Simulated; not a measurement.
# Sc3Re: a trial structure relaxed, part 2 of 2

Where does this trial cell of Sc3Re go when cell and atoms are let free?

DFT PBE, scalar-relativistic, plane waves, PAW. The steps go on from the part before.

## (4) Spin check on a coarse mesh

input.yaml

```yaml
crystal:
  lattice:
    - [4.4747294255, 0.0, 0.0]
    - [0.0, 4.4747294255, 0.0]
    - [0.0, 0.0, 3.9729244895]
  atoms:
    - { symbol: Sc, position: [0.0, 0.5, 0.5], spin: 1.0 }
    - { symbol: Sc, position: [0.5, 0.0, 0.5], spin: 1.0 }
    - { symbol: Sc, position: [0.5, 0.5, 0.0], spin: 1.0 }
    - { symbol: Re, position: [0.0, 0.0, 0.0], spin: 1.0 }
basis:
  ecutwfc: 420
kpoints:
  mp_grid: { grid: [4, 4, 4] }
hamiltonian:
  xc: pbe
scf:
  occupations: { method: gaussian, width: 0.1 }
  lower_state_search: "off"
output:
  forces: true
  stress: true
  eigenvalues: true
  populations: true
magnetization:
  spin_polarized: true
```

Run with:

```console
$ dft run input.yaml --threads 1 --pin off --max-ram 2560MiB --backend cpu --events-out ev --progress --plain --runs-dir out
```

The log of the run, shortened:

```text
[...]
SCF converged after 18 iterations
Magnetization: 0.0000 μB (24.0000 up, 24.0000 down)
Absolute magnetization: 0.0000 μB (∫|ρ↑−ρ↓|, with the PAW one-centre terms)
Spin contamination: 0.0000 ħ² per cell (⟨S²⟩ above its minimum at these occupations)
Per-site moments (μB) at R_I (Å): [(1.0826825413799052e-6, 1.23418408360666), (1.0826825417371017e-6, 1.23418408360666), (2.0828386958655233e-6, 1.23418408360666), (-1.2541025588233092e-6, 1.23418408360666)]
Free energy (F): -17274.995830 eV
[...]
E sigma→0 (E₀):  -17274.982125 eV
Entropy (-TS):   -0.027411 eV (-6.853 meV/atom)
Fermi energy:    13.151945 eV
[...]
--- Forces (eV/Å), atoms counted from 1 ---
  atom   1  Sc     0.00000000    -0.00000000     0.00000000
  atom   2  Sc     0.00000000    -0.00000000     0.00000000
  atom   3  Sc     0.00000000     0.00000000     0.00000000
  atom   4  Re    -0.00000000     0.00000000     0.00000000
[...]
--- Stress (GPa, compression-positive) ---
        0.426484       0.000000       0.000000
        0.000000       0.426484       0.000000
        0.000000       0.000000       0.162028
  P = ⅓ Tr σ = 0.3383 GPa (3.383 kbar)
--- Band table (eV; the first three rows and the last of 36) ---
[...]
--- Löwdin populations: 4 sites ---
  site symbol       q [e]    m [muB]
     0     Sc     10.7720     0.0000
     1     Sc     10.7720     0.0000
     2     Sc     10.7833     0.0000
     3     Re     15.2239    -0.0000
  spilling = 0.009350 (of n_electrons = 48.000000)
```

It took 9.1 s on 1 thread of Arm Neoverse V2, shared host; peak memory 0.38 GiB.

Per atom:

```csv
atom,Löwdin electrons
Sc1,10.77
Sc2,10.77
Sc3,10.78
Re4,15.22
```

The Löwdin counts miss 0.45 of the 48 electrons, which the atomic orbitals do not span, so they are no charges.

The same cell is solved with trial moments on Re and Sc. The largest site moment that stays is 0.00 μB and the cell's total 0.00 μB. The workflow keeps spin only above 0.25 μB on a site, so the next run goes without spin.

## (5) Final relaxation

The end of the coarse run is made exact in the group found at a tolerance of 0.06 Å and reduced to its primitive cell.

input.yaml

```yaml
crystal:
  lattice:
    - [4.4747294255, 0.0, 0.0]
    - [0.0, 4.4747294255, 0.0]
    - [0.0, 0.0, 3.9729244895]
  atoms:
    - { symbol: Sc, position: [0.0, 0.5, 0.5] }
    - { symbol: Sc, position: [0.5, 0.0, 0.5] }
    - { symbol: Sc, position: [0.5, 0.5, 0.0] }
    - { symbol: Re, position: [0.0, 0.0, 0.0] }
basis:
  ecutwfc: 420
kpoints:
  mp_grid: { grid: [10, 10, 12] }
hamiltonian:
  xc: pbe
scf:
  occupations: { method: gaussian, width: 0.1 }
output:
  forces: true
  stress: true
  eigenvalues: true
relax:
  adjacent_minimum: "off"
  f_tol: 0.01
  max_steps: 80
  cell: { stress_tol: 0.05 }
```

Run with:

```console
$ dft run input.yaml --threads 1 --pin off --max-ram 2560MiB --backend cpu --events-out ev --progress --plain --runs-dir out
```

The log of the run:

```text
Warning: RAYON_NUM_THREADS=1 ignored (pool sized by the plan → 1); use --threads N
[... 9 set-up lines as earlier in the session ...]
Crystal: 4 atoms, lattice volume = 79.551 Å³
Basis set: ecut = 420 eV, 1557 PW (Γ), exchange–correlation on 60×60×54 points (8 copies of the dense FFT grid, shifted against one another)
Bands: 29, of which v1, the nominal top of the filled ones, is band 24 counted from 1 (23 counted from 0)
[... 1 set-up line as earlier in the session ...]
Space group: P4/mmm (ITA 123), of the structure as read, at distance tolerance 4.3e-5 Å
k-points: 147 of 1200
[... 8 set-up lines as earlier in the session ...]
SCF iter   1: F=—  HF=-17275.023977 eV  |F-HF|=—  |Δ(HF+E_count)|=         —  Δρ=8.57e-3  dr2=7.52e-2  ethr=1.77e-3  ⟨swp⟩=4.0  Hψ=14066  notcnv=0
preconditioner: auto → Kerker (q_TF=auto, 2.508 Å⁻¹)  [metal: Δε(μ)=0.004 eV  Ē_g=2.751 eV  σ=0.100 eV  W_gap=0.02  n_scr=18 (ndim 8)  ℏωp=16.7 eV  f_vac=0.000  D(μ)=5.56/eV (n_scr^D=72)]
SCF iter   2: F=—  HF=-17275.018614 eV  |F-HF|=—  |Δ(HF+E_count)|=   5.36e-3  Δρ=4.13e-3  dr2=1.53e-2  ethr=1.57e-4  ⟨swp⟩=1.0  Hψ=5443  notcnv=0
SCF iter   3: F=—  HF=-17275.017386 eV  |F-HF|=—  |Δ(HF+E_count)|=   1.23e-3  Δρ=8.71e-4  dr2=5.71e-4  ethr=3.20e-5  ⟨swp⟩=2.0  Hψ=4894  notcnv=0
SCF iter   4: F=—  HF=-17275.017364 eV  |F-HF|=—  |Δ(HF+E_count)|=   2.20e-5  Δρ=1.70e-4  dr2=2.43e-5  ethr=1.19e-6  ⟨swp⟩=2.0  Hψ=4605  notcnv=0
SCF iter   5: F=—  HF=-17275.017484 eV  |F-HF|=—  |Δ(HF+E_count)|=   1.20e-4  Δρ=4.31e-5  dr2=1.33e-6  ethr=5.06e-8  ⟨swp⟩=2.0  Hψ=5313  notcnv=0
SCF iter   6: F=-17275.017484 eV  HF=-17275.017484 eV  |F-HF|=2.21e-8  |Δ(HF+E_count)|=   1.67e-8  Δρ=1.04e-5  dr2=7.30e-8  ethr=2.08e-10  ⟨swp⟩=6.0  Hψ=16013  notcnv=0
SCF 1 converged in 6 iterations: F = -17275.017484 eV  dr2 = 7.30e-8
relax step   1: F+E_penalty+E_count = -17275.01748426 eV  Δ(F+E_penalty+E_count) = +0.000e0 eV  max|allowed force component| = 1.558e-28 eV/Å  Δτ_max = 0.0000 Å  P = +0.023 GPa  Ω = 79.551 Å³  (6 SCF iters, dr2 threshold 1.00e-7 eV, accepted)
Crystal: 4 atoms, lattice volume = 79.590 Å³
[... 2 set-up lines as earlier in the session ...]
iter 1 solved again at ethr=5.64e-8 eV; its pass at ethr=3.10e-3 eV (dr2=2.71e-5 eV) is discarded
SCF iter   1: F=—  HF=-17275.017484 eV  |F-HF|=—  |Δ(HF+E_count)|=         —  Δρ=1.73e-4  dr2=1.36e-5  ethr=5.64e-8  ⟨swp⟩=3.0  Hψ=23505  notcnv=0
preconditioner: auto → Kerker (q_TF=auto, 2.508 Å⁻¹)  [metal: Δε(μ)=0.003 eV  Ē_g=2.722 eV  σ=0.100 eV  W_gap=0.02  n_scr=18 (ndim 8)  ℏωp=16.6 eV  f_vac=0.000  D(μ)=5.85/eV (n_scr^D=72)]
SCF iter   2: F=—  HF=-17275.017597 eV  |F-HF|=—  |Δ(HF+E_count)|=   1.13e-4  Δρ=1.01e-4  dr2=4.83e-6  ethr=2.83e-8  ⟨swp⟩=1.0  Hψ=4263  notcnv=0
SCF iter   3: F=—  HF=-17275.017598 eV  |F-HF|=—  |Δ(HF+E_count)|=   2.31e-7  Δρ=1.18e-5  dr2=1.06e-7  ethr=1.01e-8  ⟨swp⟩=1.8  Hψ=4425  notcnv=0
iter 4 did not close the SCF: its close was put off for the readings that it lacked (scf_convergence_deferred on its scf_iter line)
SCF iter   4: F=-17275.017598 eV  HF=-17275.017598 eV  |F-HF|=1.94e-9  |Δ(HF+E_count)|=   5.53e-9  Δρ=2.66e-6  dr2=5.69e-9  ethr=2.21e-10  ⟨swp⟩=2.0  Hψ=4822  notcnv=0
iter 5 did not close the SCF: its close was put off for the readings that it lacked (scf_convergence_deferred on its scf_iter line)
SCF iter   5: F=-17275.017598 eV  HF=-17275.017598 eV  |F-HF|=1.13e-10  |Δ(HF+E_count)|=  5.06e-10  Δρ=4.56e-7  dr2=2.12e-10  ethr=1.19e-11  ⟨swp⟩=2.1  Hψ=5420  notcnv=0
SCF iter   6: F=-17275.017598 eV  HF=-17275.017598 eV  |F-HF|=7.28e-12  |Δ(HF+E_count)|=  3.64e-11  Δρ=1.36e-7  dr2=1.68e-11  ethr=1.00e-12  ⟨swp⟩=1.0  Hψ=9683  notcnv=0
SCF 2 converged in 6 iterations: F = -17275.017598 eV  dr2 = 1.68e-11
relax step   2: F+E_penalty+E_count = -17275.01759767 eV  Δ(F+E_penalty+E_count) = -1.134e-4 eV  max|allowed force component| = 5.838e-29 eV/Å  Δτ_max = 0.0000 Å  P = -0.008 GPa  Ω = 79.590 Å³  energy of the carried Pulay correction = -1.324e-5 eV  (6 SCF iters, dr2 threshold 4.87e-8 eV, accepted)
Crystal: 4 atoms, lattice volume = 79.529 Å³
iter 1 solved again at ethr=1.90e-7 eV; its pass at ethr=3.10e-3 eV (dr2=9.10e-5 eV) is discarded
SCF iter   1: F=—  HF=-17275.017539 eV  |F-HF|=—  |Δ(HF+E_count)|=         —  Δρ=2.39e-4  dr2=7.78e-5  ethr=1.90e-7  ⟨swp⟩=2.0  Hψ=21857  notcnv=0
preconditioner: auto → Kerker (q_TF=auto, 2.508 Å⁻¹)  [metal: Δε(μ)=0.002 eV  Ē_g=2.724 eV  σ=0.100 eV  W_gap=0.01  n_scr=18 (ndim 8)  ℏωp=16.7 eV  f_vac=0.000  D(μ)=5.87/eV (n_scr^D=72)]
SCF iter   2: F=—  HF=-17275.017635 eV  |F-HF|=—  |Δ(HF+E_count)|=   9.64e-5  Δρ=1.09e-4  dr2=1.18e-5  ethr=1.62e-7  ⟨swp⟩=1.1  Hψ=4282  notcnv=0
SCF iter   3: F=—  HF=-17275.017634 eV  |F-HF|=—  |Δ(HF+E_count)|=   7.79e-7  Δρ=2.57e-5  dr2=5.73e-7  ethr=2.46e-8  ⟨swp⟩=1.2  Hψ=4309  notcnv=0
SCF iter   4: F=—  HF=-17275.017633 eV  |F-HF|=—  |Δ(HF+E_count)|=   1.14e-6  Δρ=5.69e-6  dr2=3.85e-8  ethr=1.19e-9  ⟨swp⟩=1.8  Hψ=4768  notcnv=0
SCF iter   5: F=—  HF=-17275.017633 eV  |F-HF|=—  |Δ(HF+E_count)|=   5.36e-9  Δρ=1.77e-6  dr2=2.58e-9  ethr=8.02e-11  ⟨swp⟩=2.0  Hψ=5358  notcnv=0
SCF iter   6: F=—  HF=-17275.017633 eV  |F-HF|=—  |Δ(HF+E_count)|=  6.48e-10  Δρ=3.70e-7  dr2=1.37e-10  ethr=5.37e-12  ⟨swp⟩=2.0  Hψ=7637  notcnv=0
SCF iter   7: F=-17275.017633 eV  HF=-17275.017633 eV  |F-HF|=1.09e-11  |Δ(HF+E_count)|=  1.09e-11  Δρ=6.59e-8  dr2=5.01e-12  ethr=1.00e-12  ⟨swp⟩=4.0  Hψ=13162  notcnv=0
SCF 3 converged in 7 iterations: F = -17275.017633 eV  dr2 = 5.01e-12
relax step   3: F+E_penalty+E_count = -17275.01763304 eV  Δ(F+E_penalty+E_count) = -3.537e-5 eV  max|allowed force component| = 2.623e-29 eV/Å  Δτ_max = 0.0000 Å  P = +0.081 GPa  Ω = 79.529 Å³  energy of the carried Pulay correction = +4.632e-6 eV  (7 SCF iters, accepted)
Crystal: 4 atoms, lattice volume = 79.629 Å³
iter 1 solved again at ethr=8.36e-8 eV; its pass at ethr=3.10e-3 eV (dr2=4.01e-5 eV) is discarded
SCF iter   1: F=—  HF=-17275.017516 eV  |F-HF|=—  |Δ(HF+E_count)|=         —  Δρ=1.45e-4  dr2=4.29e-5  ethr=8.36e-8  ⟨swp⟩=2.5  Hψ=22116  notcnv=0
preconditioner: auto → Kerker (q_TF=auto, 2.508 Å⁻¹)  [metal: Δε(μ)=0.001 eV  Ē_g=2.722 eV  σ=0.100 eV  W_gap=0.01  n_scr=18 (ndim 8)  ℏωp=16.6 eV  f_vac=0.000  D(μ)=5.86/eV (n_scr^D=72)]
SCF iter   2: F=—  HF=-17275.017620 eV  |F-HF|=—  |Δ(HF+E_count)|=   1.03e-4  Δρ=5.26e-5  dr2=5.19e-6  ethr=8.36e-8  ⟨swp⟩=1.4  Hψ=4342  notcnv=0
SCF iter   3: F=—  HF=-17275.017614 eV  |F-HF|=—  |Δ(HF+E_count)|=   5.38e-6  Δρ=1.19e-5  dr2=7.10e-8  ethr=1.08e-8  ⟨swp⟩=2.0  Hψ=4919  notcnv=0
iter 4 did not close the SCF: its close was put off for the readings that it lacked (scf_convergence_deferred on its scf_iter line)
SCF iter   4: F=-17275.017614 eV  HF=-17275.017614 eV  |F-HF|=5.78e-10  |Δ(HF+E_count)|=   1.43e-8  Δρ=2.26e-6  dr2=2.89e-9  ethr=1.48e-10  ⟨swp⟩=2.1  Hψ=5446  notcnv=0
iter 5 did not close the SCF: its close was put off for the readings that it lacked (scf_convergence_deferred on its scf_iter line)
SCF iter   5: F=-17275.017614 eV  HF=-17275.017614 eV  |F-HF|=4.00e-11  |Δ(HF+E_count)|=  8.26e-10  Δρ=6.54e-7  dr2=3.61e-10  ethr=6.02e-12  ⟨swp⟩=2.6  Hψ=6284  notcnv=0
SCF iter   6: F=-17275.017614 eV  HF=-17275.017614 eV  |F-HF|=1.09e-11  |Δ(HF+E_count)|=  4.37e-11  Δρ=1.20e-7  dr2=1.89e-11  ethr=1.00e-12  ⟨swp⟩=1.0  Hψ=10174  notcnv=0
SCF 4 converged in 6 iterations: F = -17275.017614 eV  dr2 = 1.89e-11
relax step   4: F+E_penalty+E_count = -17275.01761437 eV  Δ(F+E_penalty+E_count) = +1.867e-5 eV  max|allowed force component| = 1.972e-29 eV/Å  Δτ_max = 0.0000 Å  P = -0.038 GPa  Ω = 79.629 Å³  energy of the carried Pulay correction = -2.639e-5 eV  (6 SCF iters, dr2 threshold 1.89e-8 eV, accepted)
[... 1 set-up line as earlier in the session ...]
iter 1 solved again at ethr=2.09e-7 eV; its pass at ethr=3.10e-3 eV (dr2=1.00e-4 eV) is discarded
SCF iter   1: F=—  HF=-17275.017539 eV  |F-HF|=—  |Δ(HF+E_count)|=         —  Δρ=1.33e-5  dr2=1.19e-8  ethr=2.09e-7  ⟨swp⟩=3.0  Hψ=24860  notcnv=0
eigensolver tolerance schedule: the retry pair's looser diagonalisation over-reported the residual by 8419.40 of it (diagonalisation noise at 1.32 of the residual, at the tolerance the schedule requests for it); recorded, not acted on — ethr = c·dr2/N_el stays at c = 1.0e-1
preconditioner: auto → Kerker (q_TF=auto, 2.508 Å⁻¹)  [metal: Δε(μ)=0.002 eV  Ē_g=2.722 eV  σ=0.100 eV  W_gap=0.01  n_scr=18 (ndim 8)  ℏωp=16.6 eV  f_vac=0.000  D(μ)=5.87/eV (n_scr^D=72)]
SCF iter   2: F=—  HF=-17275.017642 eV  |F-HF|=—  |Δ(HF+E_count)|=   1.04e-4  Δρ=6.86e-6  dr2=3.48e-9  ethr=2.48e-11  ⟨swp⟩=2.3  Hψ=7990  notcnv=0
SCF iter   3: F=—  HF=-17275.017642 eV  |F-HF|=—  |Δ(HF+E_count)|=   5.40e-8  Δρ=2.02e-6  dr2=2.55e-10  ethr=7.25e-12  ⟨swp⟩=2.5  Hψ=7055  notcnv=0
iter 4 did not close the SCF: its close was put off for the readings that it lacked (scf_convergence_deferred on its scf_iter line)
SCF iter   4: F=-17275.017642 eV  HF=-17275.017642 eV  |F-HF|=7.28e-12  |Δ(HF+E_count)|=   4.93e-9  Δρ=1.27e-7  dr2=5.11e-12  ethr=1.00e-12  ⟨swp⟩=2.2  Hψ=6912  notcnv=0
iter 5 did not close the SCF: its close was put off for the readings that it lacked (scf_convergence_deferred on its scf_iter line)
SCF iter   5: F=-17275.017642 eV  HF=-17275.017642 eV  |F-HF|=3.64e-12  |Δ(HF+E_count)|=  3.64e-12  Δρ=1.97e-8  dr2=1.63e-13  ethr=1.00e-12  ⟨swp⟩=1.0  Hψ=4263  notcnv=0
iter 6 did not close the SCF: its close was put off for the readings that it lacked (scf_convergence_deferred on its scf_iter line)
SCF iter   6: F=-17275.017642 eV  HF=-17275.017642 eV  |F-HF|=0.00e0  |Δ(HF+E_count)|=  3.64e-12  Δρ=3.81e-9  dr2=1.72e-14  ethr=1.00e-12  ⟨swp⟩=1.0  Hψ=4263  notcnv=0
iter 7 did not close the SCF: its close was put off for the readings that it lacked (scf_convergence_deferred on its scf_iter line)
SCF iter   7: F=-17275.017642 eV  HF=-17275.017642 eV  |F-HF|=0.00e0  |Δ(HF+E_count)|=  3.64e-12  Δρ=1.24e-9  dr2=2.50e-15  ethr=1.00e-12  ⟨swp⟩=1.0  Hψ=4263  notcnv=0
SCF iter   8: F=-17275.017642 eV  HF=-17275.017642 eV  |F-HF|=3.64e-12  |Δ(HF+E_count)|=  3.64e-12  Δρ=4.18e-10  dr2=2.04e-16  ethr=1.00e-12  ⟨swp⟩=1.0  Hψ=9124  notcnv=0
SCF 5 converged in 8 iterations: F = -17275.017642 eV  dr2 = 2.04e-16
relax step   5: F+E_penalty+E_count = -17275.01764246 eV  Δ(F+E_penalty+E_count) = -2.808e-5 eV  max|allowed force component| = 2.130e-29 eV/Å  Δτ_max = 0.0000 Å  P = -0.038 GPa  Ω = 79.629 Å³  stress off target by 4.73e-2 GPa  SCF on the basis re-selected at this cell (its energy is not comparable with the rows above)  (8 SCF iters)
basis re-selected at this cell: Δ(F+E_penalty+E_count) = -2.808e-5 eV, ΔP = -0.000 GPa vs the last step (what re-selecting the basis moved, of the pressure what is left beyond the Pulay correction that the steps carried, after the strain that the cell walked since its last selection, with what the two solves' SCF thresholds leave and, on support functions, any second-order correction that the steps lacked; it is no measure of the basis error at this ecutwfc). This SCF's stress stands 4.73e-2 GPa from its target on what of the cell is left free (relax.cell.stress_tol is 5.00e-2 GPa) and its largest allowed force component is 2.13e-29 eV/Å (relax.f_tol is 1.00e-2 eV/Å): within both
SCF converged after 8 iterations
Free energy (F): -17275.017642 eV
Harris-Foulkes:  -17275.017642 eV  (|F-HF|=3.64e-12)
Internal energy: -17274.988300 eV  (E = F + TS)
E sigma→0 (E₀):  -17275.002971 eV
Entropy (-TS):   -0.029342 eV (-7.336 meV/atom)
Fermi energy:    13.155807 eV
--- Per-component energies (eV) ---
  E_band       = -597.436013
  E_kinetic    = 1322.646898
  E_local      = -3346.872288  (includes V_loc(G=0)·N_el)
  E_nonlocal   = 301.740457
  E_hartree    = 1153.997244
  E_xc         = -715.947783
  E_vxc        = -690.435086  (∫ρ·V_xc dr)
  E_paw        = -11526.397339  (= ΣΔE_a)
  E_vpaw       = -492.510436  (= ΣTr[D̂ρ^β])
  E_aug_tail   = -0.000044  (compensation charges beyond the density's cutoff)
  E_ewald      = -4464.155445
  E_smearing   = -0.029342  (= −TS)
  E_closure    = -0.000000  (closes the sum)
  Σ components = -17275.017642   (vs F -17275.017642, Δ=0.00e0)
--- Forces (eV/Å), atoms counted from 1 ---
  atom   1  Sc     0.00000000    -0.00000000     0.00000000
  atom   2  Sc     0.00000000     0.00000000     0.00000000
  atom   3  Sc     0.00000000     0.00000000     0.00000000
  atom   4  Re    -0.00000000    -0.00000000     0.00000000
  max |Σ_I F_I| component: 4.10e-29 eV/Å
--- Stress (GPa, compression-positive) ---
       -0.033029       0.000000       0.000000
        0.000000      -0.033029       0.000000
        0.000000       0.000000      -0.047306
  P = ⅓ Tr σ = -0.0378 GPa (-0.378 kbar)
--- Band table (eV; the first three rows and the last of 147) ---
  k-point 0: bands = ["-66.0105", "-36.1579", "-35.8872", "-35.8513", "-27.9507", "-27.8543", "-27.8543", "-14.9781", "-14.9692", "-14.9692", "-14.5198", "-14.5198", "-14.4951", "-14.4096", "-14.3766", "-14.3766", "6.9065", "10.1931", "10.2709", "10.6983", "11.0072", "11.3140", "11.3140", "14.0584", "14.0584", "14.8777", "15.1960", "15.1960", "15.4257"]
  k-point 1: bands = ["-66.0105", "-36.1563", "-35.8888", "-35.8513", "-27.9511", "-27.8543", "-27.8543", "-14.9731", "-14.9615", "-14.9615", "-14.5259", "-14.5259", "-14.4972", "-14.4198", "-14.3790", "-14.3790", "6.9916", "10.2556", "10.3277", "10.7411", "11.0467", "11.3395", "11.3395", "14.0732", "14.0732", "14.7968", "15.0408", "15.0408", "15.4515"]
  k-point 2: bands = ["-66.0105", "-36.1519", "-35.8931", "-35.8510", "-27.9522", "-27.8540", "-27.8540", "-14.9585", "-14.9389", "-14.9389", "-14.5447", "-14.5447", "-14.5029", "-14.4486", "-14.3848", "-14.3848", "7.2414", "10.4100", "10.4889", "10.8783", "11.1627", "11.4154", "11.4154", "14.0907", "14.0907", "14.5701", "14.7112", "14.7112", "15.5271"]
  k-point 146: bands = ["-66.0104", "-36.1311", "-35.8801", "-35.8801", "-27.9611", "-27.8557", "-27.8557", "-15.1903", "-14.9378", "-14.9378", "-14.6384", "-14.4635", "-14.4576", "-14.3827", "-14.3827", "-14.3196", "9.8235", "10.3358", "10.3358", "10.3496", "12.5646", "13.4047", "13.5423", "13.5423", "13.8043", "13.8094", "13.8094", "13.8341", "14.1780"]
--- Relaxed structure (4 steps of the walk, 4 accepted, 1 SCFs on fresh bases) ---
  F+E_penalty+E_count = -17275.01764246 eV   max|allowed force component| = 2.130e-29 eV/Å   (the final SCF, on the basis selected at the relaxed cell)
  cell:  # Å, volume = 79.6293 Å³
    - [4.467090264350096, 6.261946175606854e-35, 0.0]
    - [6.261946175606854e-35, 4.467090264350096, 0.0]
    - [0.0, 0.0, 3.990465238773489]
  atoms:
    - { symbol: Sc, position: [1.1106794719149512e-35, 0.5, 0.49999999999999994] }
    - { symbol: Sc, position: [0.5, -3.4675896474166037e-37, 0.49999999999999994] }
    - { symbol: Sc, position: [0.5, 0.5, 0.0] }
    - { symbol: Re, position: [7.197875480243533e-36, -3.047275750760036e-37, 0.0] }
```

Run time: 78 s. Hardware: 1 thread of Arm Neoverse V2, shared host; peak memory 0.54 GiB.

The steps of the relaxation:

```csv
step,energy from step 1 (eV/cell),largest force component (eV/Å),pressure (GPa),volume (Å³)
1,0.0000,0.0000,0.02,79.55
2,-0.0001,0.0000,-0.01,79.59
3,-0.0001,0.0000,0.08,79.53
4,-0.0001,0.0000,-0.04,79.63
5,-0.0002,0.0000,-0.04,79.63
```

Step 1 is the start. Step 5 repeats the geometry before it on a plane-wave basis chosen anew for that cell, so its energy need not be comparable with the rows above.

|  | before | after | change |
| --- | --- | --- | --- |
| a (Å) | 4.475 | 4.467 | -0.2 % |
| b (Å) | 4.475 | 4.467 | -0.2 % |
| c (Å) | 3.973 | 3.990 | +0.4 % |
| volume (Å³/atom) | 19.89 | 19.91 | +0.1 % |
| shortest distance (Å) | 2.992 | 2.995 | +0.1 % |
| space group (0.01 Å) | P4/mmm | P4/mmm | same |

The run keeps the 16 symmetry operations of the start, so it could not have lowered the symmetry.

## (6) What came out

The summary covers parts 1 to 2. Changes of volume or cell count from the first structure of part 1.

| quantity | value |
| --- | --- |
| symmetry at the end (tolerance 0.05 Å) | space group P4/mmm (No. 123) |
| conventional cell | a = 4.467 Å, b = 4.467 Å, c = 3.990 Å, α = 90.00°, β = 90.00°, γ = 90.00° |
| volume | 19.91 Å³/atom |
| energy over the elements | +0.13 eV/atom |
| gap on the mesh | none (metal) |

In words: The space group P4/mmm (No. 123) is kept, and the volume per atom grows by 29.9 % from the first guess. The formation energy is positive, so the separate elements lie lower. No finished test with a distortion of lower symmetry is shown, so the end may be a saddle point. The runs treat Re without spin-orbit coupling. Other magnetic orders were not searched.
